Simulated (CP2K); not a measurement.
# PM6 run of SiHBrF2 (SMILES F[SiH](F)Br)

Aim: the vertical singlet–triplet gap of SiHBrF2 at PM6, from 2 runs. 

The calculation is run with CP2K 2026.2.

4 further runs of the same task are left out: 1 that didn't finish, 3 set aside as unsound or not needed.

### Step 1. The system as given

The species is SiHBrF2 (5 atoms), meant as a singlet with charge 0. As SMILES, `F[SiH](F)Br`. The shape is that of a PBE0-D4/def2-TZVP optimisation.

Bond lengths: F1–Si2 1.578 Å, Si2–F3 1.578 Å, Si2–Br4 2.183 Å, Si2–H5 1.466 Å. Angles: F1–Si2–F3 107.6°, F1–Si2–Br4 109.1°, F3–Si2–Br4 109.1°, F1–Si2–H5 109.7°, F3–Si2–H5 109.7°, Br4–Si2–H5 111.6°.

### Step 2. The energy at PM6

Input file mol.inp:

```
&force_eval
  method Quickstep
  &dft
    ! Quickstep
    &qs
      method PM6
      eps_default 1.0E-10
      &se
        &coulomb
          cutoff [angstrom] 50
          rc_range [angstrom] 0
        &end
        &exchange
          cutoff [angstrom] 50
          rc_range [angstrom] 0
        &end
      &end
    &end
    &poisson
      periodic NONE
      poisson_solver ANALYTIC
    &end
    ! SCF settings
    &scf
      scf_guess ATOMIC
      eps_scf 1.0E-06
      max_scf 100
      &diagonalization
        algorithm STANDARD
      &end
      &mixing
        method DIRECT_P_MIXING
        alpha 0.4
      &end
    &end
    ! extra output
    &print
      &moments
        periodic F
        reference COM
        max_moment 1
      &end
      &mo ON
        energies T
        occupation_numbers T
        ndigits 6
        &each
          qs_scf 0
        &end
        add_last NUMERIC
      &end
      &hirshfeld OFF
      &end
    &end
  &end
  &subsys
    &cell
      abc 14.9 14.3 14.8
      periodic NONE
    &end
    &coord
      SCALED T
      F    0.48690604   0.44089510   0.59472297
      Si   0.51033557   0.46878322   0.49431081
      F    0.51610738   0.57886713   0.49005405
      Br   0.40288591   0.42113287   0.40527703
      H    0.59711409   0.42820979   0.46891892
    &end
  &end
&end

&global
  project_name mol
  run_type ENERGY
  print_level MEDIUM
&end
```

Command:

```
$ OMP_NUM_THREADS=1 cp2k.psmp mol.inp > mol.out
```

The log of the run:

```text
CP2K| version string:                                       CP2K version 2026.2
[...]
 GLOBAL| Method name                                                        CP2K
[...]
 GLOBAL| Run type                                                         ENERGY
[...]
                             - Atoms:                                          5
[...]
                             - Spherical basis functions:                     27
[...]
 Number of electrons:                                                         26
[...]
     1 P_Mix/Diag. 0.40E+00    0.0     0.79348031       -43.1889826469 -4.32E+01
[...]
    16 DIIS/Diag.  0.12E-06    0.0     0.00000044       -46.3736655406 -4.81E-12
  *** SCF run converged in    16 steps ***
  Core-core repulsion energy [eV]:                           1259.93588508607718
  Core Hamiltonian energy [eV]:                             -2094.09194250205701
  Two-electron integral energy [eV]:                         -855.47111289117424
  Electronic energy [eV]:                                   -2521.82749894764402
  Total energy [eV]:                                        -1261.89161386156684
  Atomic reference energy [eV]:                              1252.70874355003389
  Heat of formation [kcal/mol]:                              -211.76203683109739
[...]
 SE_DIPOLE| Moment [Debye]         -0.79162197       0.67664025       0.63911384
 SE_DIPOLE| Derivative [a.u.]       0.00000000       0.00000000       0.00000000
 ENERGY| Total FORCE_EVAL ( QS ) energy [hartree]            -46.373665540627307
[...]
```

It took 0.93 s on 1 thread of Intel Xeon 6975P-C (Granite Rapids), shared host; peak memory 0.18 GiB.

### Step 3. The triplet

Input file qs.inp:

```
&FORCE_EVAL
   METHOD Quickstep
   &DFT
      MULTIPLICITY 3
      UKS T
      ! Quickstep
      &QS
         METHOD PM6
         EPS_DEFAULT 1.0E-10
         &SE
            &COULOMB
               CUTOFF [angstrom] 50
               RC_RANGE [angstrom] 0
            &END
            &EXCHANGE
               CUTOFF [angstrom] 50
               RC_RANGE [angstrom] 0
            &END
         &END
      &END
      &POISSON
         PERIODIC NONE
         POISSON_SOLVER ANALYTIC
      &END
      &SCF
         SCF_GUESS ATOMIC
         EPS_SCF 1.0E-06
         MAX_SCF 100
         &DIAGONALIZATION
            ALGORITHM STANDARD
         &END
         &MIXING
            METHOD DIRECT_P_MIXING
            ALPHA 0.4
         &END
      &END
      &PRINT
         &MOMENTS
            PERIODIC F
            REFERENCE COM
            MAX_MOMENT 1
         &END
         &MO ON
            ENERGIES T
            OCCUPATION_NUMBERS T
            NDIGITS 6
            &EACH
               QS_SCF 0
            &END
            ADD_LAST NUMERIC
         &END
         &HIRSHFELD OFF
         &END
      &END
   &END
   ! atoms, cell and kinds
   &SUBSYS
      ! box in angstrom
      &CELL
         ABC 14.9 14.3 14.8
         PERIODIC NONE
      &END
      &COORD
         SCALED T
         F    0.48690604   0.44089510   0.59472297
         Si   0.51033557   0.46878322   0.49431081
         F    0.51610738   0.57886713   0.49005405
         Br   0.40288591   0.42113287   0.40527703
         H    0.59711409   0.42820979   0.46891892
      &END
   &END
&END

&GLOBAL
   PROJECT qs
   RUN_TYPE ENERGY
   PRINT_LEVEL MEDIUM
&END
```

Command:

```
$ OMP_NUM_THREADS=1 cp2k.psmp -i qs.inp > qs.out 2>&1
```

The log of the run:

```text
CP2K| version string:                                       CP2K version 2026.2
[...]
 GLOBAL| Method name                                                        CP2K
[...]
 GLOBAL| Run type                                                         ENERGY
[...]
                             - Atoms:                                          5
[...]
                             - Spherical basis functions:                     27
[...]
 Number of electrons:                                                         14
[...]
     1 P_Mix/Diag. 0.40E+00    0.0     0.46569952       -43.1889826469 -4.32E+01
[...]
    43 DIIS/Diag.  0.24E-06    0.0     0.00000092       -46.2000704572 -3.79E-12
  *** SCF run converged in    43 steps ***
  Core-core repulsion energy [eV]:                           1259.93588508607718
  Core Hamiltonian energy [eV]:                             -2080.75565890913322
  Two-electron integral energy [eV]:                         -872.69615517574618
  Electronic energy [eV]:                                   -2517.10373649700659
  Total energy [eV]:                                        -1257.16785141092919
  Atomic reference energy [eV]:                              1252.70874355003389
  Heat of formation [kcal/mol]:                              -102.82947826093168
[...]
 SE_DIPOLE| Moment [Debye]          1.35568690       2.11691365       3.07715066
 SE_DIPOLE| Derivative [a.u.]       0.00000000       0.00000000       0.00000000
 ENERGY| Total FORCE_EVAL ( QS ) energy [hartree]            -46.200070457204177
[...]
```

Run time: 1 s. Hardware: 1 thread of Intel Xeon 6975P-C (Granite Rapids), shared host; peak memory 0.19 GiB.

### Step 4. What came out

Level: PM6.

| quantity | value |
| --- | --- |
| singlet: total energy | -46.37367 Eh |
| singlet: dipole moment | 1.22 D |
| singlet: HOMO energy | -11.15 eV |
| singlet: heat of formation | -211.8 kcal/mol |
| triplet: total energy | -46.20007 Eh |
| triplet: dipole moment | 3.97 D |
| triplet: HOMO energy (highest over α and β) | -6.14 eV |
| triplet: heat of formation | -102.8 kcal/mol |
| vertical energy of the triplet above the singlet | 4.724 eV |

**Reading.** At this shape the triplet lies 4.72 eV (109 kcal/mol) above the singlet.
